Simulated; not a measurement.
# La3LuO6: further runs on a relaxed guess

Aim: for this structure of La3LuO6, see whether it has a gap, which orbitals make up the states near it and how charge is shared, tighten the relaxation and test it by its phonons.

Method: DFT PBE, scalar-relativistic, plane waves, PAW.

1 further run of the same task is left out (it didn't finish).

## Step 1: Starting point

The structure is triclinic, space group P1 (No. 1). Conventional cell: a = 4.251 Å, b = 4.446 Å, c = 9.304 Å, α = 88.38°, β = 80.65°, γ = 89.77°. La (site symmetry 1) has 5 O at 2.30 to 2.48 Å as nearest neighbours. Around La (site symmetry 1) lie 6 O at 2.43 to 2.72 Å. La (site symmetry 1) is surrounded by 5 O at 2.33 to 2.61 Å. Around Lu (site symmetry 1) lie 6 O at 2.17 to 2.52 Å. O (site symmetry 1) has 4 La at 2.37 to 2.61 Å as nearest neighbours. O (site symmetry 1) is surrounded by 2 Lu at 2.20 to 2.23 Å and 2 La at 2.47 to 2.50 Å. O (site symmetry 1) is surrounded by 3 La at 2.33 to 2.45 Å. O (site symmetry 1) is surrounded by 2 Lu at 2.22 to 2.25 Å and 2 La at 2.48 to 2.72 Å. Only part of the 10 independent sites is listed.

As a file:

```cif
data_structure
_symmetry_space_group_name_H-M 'P1'
_symmetry_Int_Tables_number 1
_cell_length_a 4.2511
_cell_length_b 4.4463
_cell_length_c 9.3041
_cell_angle_alpha 88.377
_cell_angle_beta 80.647
_cell_angle_gamma 89.766
_cell_volume 173.45
loop_
_atom_site_label
_atom_site_type_symbol
_atom_site_symmetry_multiplicity
_atom_site_Wyckoff_symbol
_atom_site_fract_x
_atom_site_fract_y
_atom_site_fract_z
_atom_site_occupancy
La1 La 1 a 0.44254 0.80637 0.08126 1
La2 La 1 a 0.23439 0.78641 0.60772 1
La3 La 1 a 0.83475 0.27821 0.32351 1
Lu1 Lu 1 a 0.66176 0.31583 0.79414 1
O1 O 1 a 0.89915 0.76141 0.19648 1
O2 O 1 a 0.18059 0.28292 0.72934 1
O3 O 1 a 0.31747 0.09249 0.38184 1
O4 O 1 a 0.62041 0.81740 0.81370 1
O5 O 1 a 0.55648 0.30659 0.03028 1
O6 O 1 a 0.75245 0.55238 0.54173 1
```

It is the end of an earlier relaxation with the same method, from a generated guess; it needn't be the stable form of this composition. At a tolerance of 0.02 Å it has space group P1 (No. 1); it has 17.35 Å³/atom, an uncorrected energy of -3.32 eV/atom over the elements.

## Step 2: Bands, states and charges

input.yaml

```yaml
crystal:
  lattice:
    - [4.2509705821, -0.0031710969, 0.0296995315]
    - [0.0214794197, 4.4462047057, -0.0006249454]
    - [1.4480580267, 0.2578798032, 9.1871008547]
  atoms:
    - { symbol: La, position: [0.4425443884, 0.8063675094, 0.0812602765] }
    - { symbol: La, position: [0.2343869568, 0.7864114608, 0.6077175719] }
    - { symbol: La, position: [0.8347458109, 0.2782092123, 0.3235127468] }
    - { symbol: Lu, position: [0.6617619323, 0.3158277484, 0.7941406988] }
    - { symbol: O, position: [0.8991499752, 0.7614085883, 0.1964803697] }
    - { symbol: O, position: [0.1805942888, 0.2829192369, 0.729339183] }
    - { symbol: O, position: [0.3174679639, 0.0924934344, 0.3818391315] }
    - { symbol: O, position: [0.6204099743, 0.8173992883, 0.813701655] }
    - { symbol: O, position: [0.5564841994, 0.3065861445, 0.0302820957] }
    - { symbol: O, position: [0.75245453, 0.5523773764, 0.5417262714] }
basis:
  ecutwfc: 420
kpoints:
  mp_grid: { grid: [6, 6, 4] }
  band_path:
    path:
      - [[0.0, 0.0, 0.0], [0.0, 0.5, 0.0]]
      - [[0.5, 0.0, 0.0], [0.0, 0.0, 0.0], [0.0, 0.0, -0.5]]
      - [[-0.5, -0.5, -0.5], [0.0, 0.0, 0.0], [-0.5, 0.0, -0.5]]
      - [[0.0, -0.5, -0.5], [0.0, 0.0, 0.0], [-0.5, 0.5, 0.0]]
    npoints: 14
hamiltonian:
  xc: pbe
scf:
  occupations: { method: gaussian, width: 0.02 }
  n_extra_bands: 25
output:
  forces: true
  stress: true
  eigenvalues: true
  populations: true
  dos: { projected: true, de: 0.02, nscf_kmesh: { grid: [9, 9, 6] } }
  bader: true
  write_density: true
  write_potential: true
  elf: true
  volumetric_format: npy
```

The run is started by

```sh
$ dft run input.yaml --threads 4 --pin off --max-ram 8192MiB --backend cpu --events-out ev --progress --plain --runs-dir out
```

Output:

```text
Warning: RAYON_NUM_THREADS=4 ignored (pool sized by the plan → 4); use --threads N
La: projections on atomic orbitals take those of the free atom [Kr 4d10] 4f0 5s2 5p6 5d1 6s2, of charge +0.00 (hamiltonian.pseudopotentials.projection_atoms); the dataset's partial waves leave at most 1.9e-5 of an orbital's norm unspanned inside its sphere
Lu: projections on atomic orbitals take those of the free atom [Kr 4d10] 4f14 5s2 5p6 5d1 6s2, of charge +0.00 (hamiltonian.pseudopotentials.projection_atoms); the dataset's partial waves leave at most 5.1e-5 of an orbital's norm unspanned inside its sphere
scf.n_extra_bands = 25 over 47 filled bands (N_el = 94.0): the run solves 72 bands
Engine: dft, x86_64-unknown-linux-gnu
Pseudopotentials: kind: paw
Pseudopotential: La, paw, valence charge 11, recommended cutoff 420 eV (normal), La.paw
Pseudopotential: Lu, paw, valence charge 25, recommended cutoff 420 eV (normal), Lu.paw
Pseudopotential: O, paw, valence charge 6, recommended cutoff 420 eV (normal), O.paw
Functional definition: PBE
  parameter kappa = 0.804
  parameter beta = 0.06672455060314922
  exchange = pbe_x(kappa = kappa, mu = beta*pi^2/3)
  correlation = pbe_c(beta = beta)
Crystal: 10 atoms, lattice volume = 173.453 Å³
Basis set: ecut = 420 eV, 3395 PW (Γ), exchange–correlation on 60×60×128 points (8 copies of the dense FFT grid, shifted against one another)
Bands: 72, of which v1, the nominal top of the filled ones, is band 47 counted from 1 (46 counted from 0)
Symmetry: 1 space group operations
Space group: P1 (ITA 1), of the structure as read, at distance tolerance 5.6e-5 Å
k-points: 76 of 144 (time reversal used)
Non-local potential: La, projectors of the file, l = 0: 3, l = 1: 2, l = 2: 2, l = 3: 3
Non-local potential: Lu, projectors of the file, l = 0: 3, l = 1: 2, l = 2: 2, l = 3: 3
Non-local potential: O, projectors of the file, l = 0: 2, l = 1: 2, l = 2: 1
PAW form: soft (Blöchl's): semilocal exchange-correlation on the pseudo side does not see the compensation charge
PAW one-centre angular grid: La, 590 points (default); XC on 64 Gauss nodes
PAW one-centre angular grid: Lu, 590 points (default); XC on 64 Gauss nodes
PAW one-centre angular grid: O, 110 points (default); XC on 64 Gauss nodes
Initial density: superposition of atomic densities (neutral atoms: chi_scale 0, normalization atom), corrected by the library's trained network
Initial wavefunctions: pseudopotential atomic-orbital guess
Functional: x = pbe(κ = 0.804, μ = 0.2195149727645171), c = pbe(β = 0.06672455060314922)
SCF iter   1: F=—  HF=-36905.754896 eV  |F-HF|=—  |Δ(HF+E_count)|=         —  Δρ=3.43e-3  dr2=1.88e-2  ethr=1.77e-3  ⟨swp⟩=5.2  Hψ=24877  notcnv=0  defer=82
preconditioner: auto → Resta (q_TF=auto, 2.463 Å⁻¹)  ε∞=5.3  [insulator: Δε(μ)=3.284 eV  Ē_g=12.624 eV  σ=0.020 eV  W_gap=1.00  n_scr=46 (ndim 8)  ℏωp=26.1 eV  f_vac=0.070  D(μ)=0.00/eV (n_scr^D=0)  ε∞_Penn≈5.3]
SCF iter   2: F=—  HF=-36905.752402 eV  |F-HF|=—  |Δ(HF+E_count)|=   2.49e-3  Δρ=1.84e-3  dr2=3.40e-3  ethr=2.00e-5  ⟨swp⟩=3.4  Hψ=12168  notcnv=0  defer=1545
SCF iter   3: F=—  HF=-36905.753257 eV  |F-HF|=—  |Δ(HF+E_count)|=   8.55e-4  Δρ=8.46e-4  dr2=1.12e-3  ethr=3.61e-6  ⟨swp⟩=3.8  Hψ=6725  notcnv=0  defer=1545
SCF iter   4: F=—  HF=-36905.753792 eV  |F-HF|=—  |Δ(HF+E_count)|=   5.35e-4  Δρ=2.04e-4  dr2=8.42e-5  ethr=1.19e-6  ⟨swp⟩=4.2  Hψ=7555  notcnv=0  defer=1545
SCF iter   5: F=—  HF=-36905.753941 eV  |F-HF|=—  |Δ(HF+E_count)|=   1.48e-4  Δρ=1.54e-4  dr2=4.11e-5  ethr=8.95e-8  ⟨swp⟩=2.4  Hψ=9787  notcnv=0  defer=1545
SCF iter   6: F=—  HF=-36905.753946 eV  |F-HF|=—  |Δ(HF+E_count)|=   5.19e-6  Δρ=6.08e-5  dr2=6.44e-6  ethr=4.37e-8  ⟨swp⟩=2.0  Hψ=6915  notcnv=0  defer=1545
SCF iter   7: F=—  HF=-36905.753949 eV  |F-HF|=—  |Δ(HF+E_count)|=   3.11e-6  Δρ=1.60e-5  dr2=5.85e-7  ethr=6.85e-9  ⟨swp⟩=2.1  Hψ=7007  notcnv=0  defer=1545
SCF iter   8: F=—  HF=-36905.753950 eV  |F-HF|=—  |Δ(HF+E_count)|=   8.41e-7  Δρ=1.39e-5  dr2=3.22e-7  ethr=6.22e-10  ⟨swp⟩=3.6  Hψ=9713  notcnv=0  defer=1545
SCF iter   9: F=-36905.753950 eV  HF=-36905.753950 eV  |F-HF|=2.08e-8  |Δ(HF+E_count)|=   2.74e-8  Δρ=4.62e-6  dr2=3.38e-8  ethr=1.06e-10  ⟨swp⟩=17.5  Hψ=57880  notcnv=0
SCF 1 converged in 9 iterations: F = -36905.753950 eV  dr2 = 3.38e-8
NSCF: frozen V_eff on 102 k-points
NSCF: frozen V_eff on 244 k-points
SCF converged after 9 iterations
Free energy (F): -36905.753950 eV
Harris-Foulkes:  -36905.753950 eV  (|F-HF|=2.08e-8)
Internal energy: -36905.753950 eV  (E = F + TS)
E sigma→0 (E₀):  -36905.753950 eV
Fermi energy:    10.571831 eV
--- Per-component energies (eV) ---
  E_band       = -105.733934
  E_kinetic    = 2050.731519
  E_local      = -12224.325284  (includes V_loc(G=0)·N_el)
  E_nonlocal   = 1152.959724
  E_hartree    = 5121.038234
  E_xc         = -1085.145620
  E_vxc        = -1273.756046  (∫ρ·V_xc dr)
  E_paw        = -24572.808891  (= ΣΔE_a)
  E_vpaw       = -53.443780  (= ΣTr[D̂ρ^β])
  E_aug_tail   = 0.014527  (compensation charges beyond the density's cutoff)
  E_ewald      = -7348.218159
  E_smearing   = -0.000000  (= −TS)
  E_closure    = 0.000000  (closes the sum)
  Σ components = -36905.753950   (vs F -36905.753950, Δ=0.00e0)
--- Forces (eV/Å), atoms counted from 1 ---
  atom   1  La    -0.00138984    -0.00054229     0.00551815
  atom   2  La    -0.00131476    -0.00050790    -0.00217932
  atom   3  La     0.00105742    -0.00000893    -0.00221646
  atom   4  Lu     0.00149346     0.00112991     0.00360692
  atom   5  O      0.00069458     0.00094500     0.00068958
  atom   6  O     -0.00339516    -0.00064778    -0.00099589
  atom   7  O     -0.00051876    -0.00005851     0.00100368
  atom   8  O      0.00194283     0.00014135    -0.00525445
  atom   9  O      0.00035886    -0.00151203    -0.00199873
  atom  10  O      0.00108828     0.00103882     0.00181715
  max |Σ_I F_I| component: 2.24e-5 eV/Å
--- Stress (GPa, compression-positive) ---
        0.007365      -0.000293       0.020805
       -0.000293       0.017149      -0.002001
        0.020805      -0.002001       0.036930
  P = ⅓ Tr σ = 0.0205 GPa (0.205 kbar)
--- Band table (eV; the first three rows and the last of 76) ---
  k-point 0: bands = ["-44.2373", "-21.1986", "-21.0886", "-20.8330", "-15.2040", "-15.0581", "-15.0482", "-7.7924", "-7.6377", "-7.3210", "-7.0213", "-6.9893", "-6.8851", "-5.1329", "-5.0738", "-4.8827", "-4.7837", "-4.5773", "-4.5020", "-4.1027", "-3.9271", "-3.6920", "6.2196", "6.3999", "6.4957", "6.7183", "6.7365", "6.7691", "6.8581", "6.8982", "7.0379", "7.0569", "7.1221", "7.1699", "7.3096", "7.3904", "7.4965", "7.5972", "7.6298", "7.7181", "7.9452", "8.1186", "8.2083", "8.3320", "8.5063", "8.6541", "8.8478", "12.2295", "12.8479", "13.1044", "13.3384", "13.4169", "13.5983", "13.6433", "13.6668", "13.7200", "13.7481", "13.8321", "13.8386", "13.8848", "13.8914", "13.9578", "14.0152", "14.0792", "14.0951", "14.1365", "14.1715", "14.2690", "14.3339", "14.4075", "14.5769", "14.9014"]
  k-point 1: bands = ["-44.2373", "-21.1983", "-21.0891", "-20.8328", "-15.2040", "-15.0581", "-15.0482", "-7.8119", "-7.5650", "-7.3344", "-7.1503", "-6.9782", "-6.8153", "-5.1309", "-5.0696", "-4.8838", "-4.7865", "-4.5635", "-4.4722", "-4.0999", "-3.9431", "-3.7186", "6.1633", "6.4208", "6.5712", "6.6791", "6.7402", "6.7741", "6.8731", "6.9059", "7.0061", "7.0603", "7.1378", "7.1595", "7.3122", "7.4168", "7.4852", "7.6056", "7.6474", "7.7679", "7.9558", "8.0877", "8.1905", "8.2899", "8.4780", "8.6088", "8.8672", "12.4241", "12.8589", "13.0935", "13.2779", "13.3940", "13.5846", "13.6353", "13.6624", "13.7063", "13.7710", "13.8248", "13.8295", "13.8680", "13.8897", "13.9657", "14.0160", "14.0539", "14.1026", "14.1381", "14.1681", "14.2770", "14.3792", "14.4543", "14.5673", "14.8045"]
  k-point 2: bands = ["-44.2373", "-21.1979", "-21.0896", "-20.8326", "-15.2040", "-15.0581", "-15.0482", "-7.8251", "-7.4321", "-7.3995", "-7.2556", "-6.9763", "-6.7745", "-5.1292", "-5.0657", "-4.8841", "-4.7892", "-4.5574", "-4.4302", "-4.0959", "-3.9651", "-3.7456", "6.1079", "6.5169", "6.5886", "6.6438", "6.7410", "6.7536", "6.8964", "6.9038", "6.9968", "7.0609", "7.1101", "7.1697", "7.3189", "7.4742", "7.5156", "7.5954", "7.6612", "7.7042", "8.0235", "8.0884", "8.1946", "8.2381", "8.4256", "8.5587", "8.8863", "12.7045", "12.8470", "13.0909", "13.1605", "13.3641", "13.5602", "13.6399", "13.6643", "13.6871", "13.7952", "13.8064", "13.8241", "13.8537", "13.8779", "13.9834", "14.0131", "14.0371", "14.1027", "14.1401", "14.1680", "14.2821", "14.4159", "14.5092", "14.6567", "14.6896"]
  k-point 75: bands = ["-44.2360", "-21.1276", "-21.0323", "-20.7899", "-15.2420", "-15.2334", "-15.1727", "-8.3697", "-8.3314", "-8.1224", "-7.7585", "-7.2482", "-6.7407", "-5.0894", "-5.0472", "-4.7426", "-4.3531", "-3.9549", "-3.4283", "-3.0102", "-2.8713", "-2.7428", "5.3631", "6.3021", "6.3376", "6.3920", "6.4291", "6.6538", "6.8154", "6.8887", "6.9491", "7.0479", "7.1112", "7.1262", "7.1523", "7.1956", "7.3535", "7.4008", "7.5894", "7.6986", "7.9365", "7.9737", "8.0229", "8.1987", "8.2741", "8.3875", "8.4639", "12.9359", "13.1042", "13.4635", "13.5155", "13.5777", "13.6242", "13.6726", "13.7079", "13.7565", "13.8128", "13.8467", "13.8604", "13.9290", "13.9737", "14.0628", "14.0761", "14.1146", "14.1418", "14.2047", "14.2774", "14.3436", "14.4285", "14.5467", "14.5733", "14.7055"]
--- Löwdin populations: 10 sites ---
  site symbol       q [e]
     0     La     10.0989
     1     La     10.0034
     2     La     10.0687
     3     Lu     24.0341
     4      O      6.5812
     5      O      6.6257
     6      O      6.5779
     7      O      6.6351
     8      O      6.5730
     9      O      6.5931
  spilling = 0.002223 (of n_electrons = 94.000000)
--- Bader charges: 10 sites ---
  site symbol  charge [e]  shift [e]
     0     La      2.0052     0.0003
     1     La      2.0347     0.0002
     2     La      2.0135     0.0003
     3     Lu      2.0802     0.0017
     4      O     -1.3456     0.0002
     5      O     -1.3776     0.0007
     6      O     -1.3368     0.0002
     7      O     -1.3818     0.0005
     8      O     -1.3437     0.0004
     9      O     -1.3479     0.0002
  estimated error of the sums over rays = 2.6e-4 e
```

Run time: 2.3 min. Hardware: 4 threads of Intel Xeon at 2.70GHz, shared host; peak memory 2 GiB.

Site by site:

| atom | Löwdin electrons | Bader charge (e) | Bader volume (Å³) |
| --- | --- | --- | --- |
| La1 | 10.10 | +2.01 | 20.9 |
| La2 | 10.00 | +2.03 | 20.1 |
| La3 | 10.07 | +2.01 | 20.8 |
| Lu4 | 24.03 | +2.08 | 12.9 |
| O5 | 6.58 | -1.35 | 16.1 |
| O6 | 6.63 | -1.38 | 16.1 |
| O7 | 6.58 | -1.34 | 16.8 |
| O8 | 6.64 | -1.38 | 16.2 |
| O9 | 6.57 | -1.34 | 17.7 |
| O10 | 6.59 | -1.35 | 15.9 |

The Löwdin counts miss 0.21 of the 94 electrons, which the atomic orbitals do not span, so they are no charges.

From bands.tsv, the levels nearest the gap at the path's corners, in eV from the valence-band top:

```
point  band 44  band 45  band 46  band 47  band 48  band 49  band 50  band 51
    Γ    -0.58    -0.41    -0.26    -0.07     3.32     3.93     4.19     4.42
    X    -0.66    -0.64    -0.62    -0.52     4.13     4.27     4.37     4.57
    Y    -0.66    -0.56    -0.37    -0.01     3.32     3.71     4.36     4.44
    Γ    -0.58    -0.41    -0.26    -0.07     3.32     3.93     4.19     4.42
    Z    -0.68    -0.49    -0.35    -0.03     3.79     3.93     4.18     4.25
   R2    -0.72    -0.64    -0.53    -0.45     4.02     4.19     4.55     4.60
    Γ    -0.58    -0.41    -0.26    -0.07     3.32     3.93     4.19     4.42
   T2    -0.61    -0.55    -0.39    -0.09     3.35     3.68     4.39     4.47
   U2    -0.74    -0.65    -0.59    -0.48     4.13     4.28     4.40     4.53
    Γ    -0.58    -0.41    -0.26    -0.07     3.32     3.93     4.19     4.42
   V2    -0.73    -0.65    -0.50    -0.43     4.04     4.21     4.50     4.61
```

Highest filled and lowest empty level along the path:

```
distance (1/Å)  highest filled (eV)  lowest empty (eV)
          0.00                -0.07               3.32
          0.20                -0.24               3.55
          0.40                -0.39               3.95
          0.61                -0.50               4.11
          0.76                -0.01               3.32
          0.97                 0.00               3.38
          1.19                -0.02               3.53
          1.40                -0.06               3.33
          1.53                -0.06               3.35
          1.63                -0.05               3.51
          1.72                -0.03               3.71
          1.80                -0.45               4.02
          2.10                -0.26               4.03
          2.39                -0.18               3.83
          2.69                -0.12               3.44
          2.95                -0.06               3.39
          3.17                -0.05               3.52
          3.39                -0.07               3.38
          3.61                -0.09               3.35
          3.78                -0.45               4.10
          4.00                -0.32               3.89
          4.22                -0.17               3.47
          4.46                -0.08               3.35
          4.75                -0.16               3.76
          5.05                -0.18               3.98
          5.34                -0.40               4.04
```

States per cell in windows of 1 eV, from dos.tsv and pdos.tsv (zero at the valence-band top):

```csv
from,to,total,La 5d,La 4f,Lu 4f,O 2p
-3,-2,14.02,1.62,0.12,3.36,7.76
-2,-1,22.37,1.44,0.30,9.83,9.76
-1,0,12.52,0.53,0.38,0.73,10.16
0,1,0.02,0.00,0.00,0.00,0.02
1,2,0.00,0.00,0.00,0.00,0.00
2,3,0.00,0.00,0.00,0.00,0.00
3,4,1.97,0.84,0.56,0.00,0.11
4,5,24.06,2.52,19.92,0.00,0.52
```

The solved bands begin to run out at 5.8 eV, so nothing above is shown.

A further 45 or so states lie below the table's range.

Density in a lattice plane of the grid's cell (edges 4.25 and 9.30 Å, at 0.283 of the third edge), which holds La and Lu and O.

Values in e/Å³, 12 rows by 6 columns:
```
 0.03  0.03  0.07  0.34  0.45  0.10
 0.22  0.37  0.19  2.85 17.99  1.35
 0.97  6.38  1.30  1.25 15.05  2.15
 0.30  1.99  0.78  0.12  0.23  0.15
 0.05  0.08  0.08  0.05  0.12  0.11
 0.06  0.06  0.07  0.05  0.12  0.15
 0.35  0.26  0.46  0.19  0.66  1.12
 1.48  0.29  0.43  0.28  1.48  1.41
 1.12  0.13  0.07  0.08  0.64  1.58
 0.09  0.04  0.07  0.13  0.10  0.12
 0.02  0.03  0.32  2.68  0.99  0.08
 0.02  0.03  0.28  4.03  2.73  0.15
```
Columns run along the first of these edges and rows up along the second, over one cell in 6 and 12 even steps from the bottom left corner. Atoms in the plane (fractional): La at (0.83, 0.32), Lu at (0.66, 0.79), O at (0.18, 0.73), O at (0.56, 0.03).

ELF in the same plane.

Values, 12 rows by 6 columns:
```
0.03 0.05 0.07 0.15 0.15 0.06
0.34 0.70 0.14 0.76 0.86 0.54
0.72 0.49 0.75 0.44 0.87 0.58
0.52 0.81 0.77 0.07 0.13 0.06
0.05 0.17 0.14 0.05 0.35 0.30
0.04 0.12 0.16 0.04 0.15 0.17
0.34 0.43 0.71 0.15 0.63 0.79
0.81 0.20 0.69 0.17 0.79 0.02
0.88 0.15 0.15 0.06 0.75 0.82
0.17 0.02 0.15 0.33 0.09 0.15
0.01 0.11 0.67 0.81 0.80 0.25
0.02 0.08 0.64 0.74 0.80 0.53
```
Columns run along the first of these edges and rows up along the second, over one cell in 6 and 12 even steps from the bottom left corner. Atoms in the plane (fractional): La at (0.83, 0.32), Lu at (0.66, 0.79), O at (0.18, 0.73), O at (0.56, 0.03).

Both are smooth fields of the valence electrons: close to the nuclei they are not physical.

Maxima of ELF outside the ion cores: 0.84 in the shell around O, 0.6 Å from O.

(Continued in part 2 of 3.)
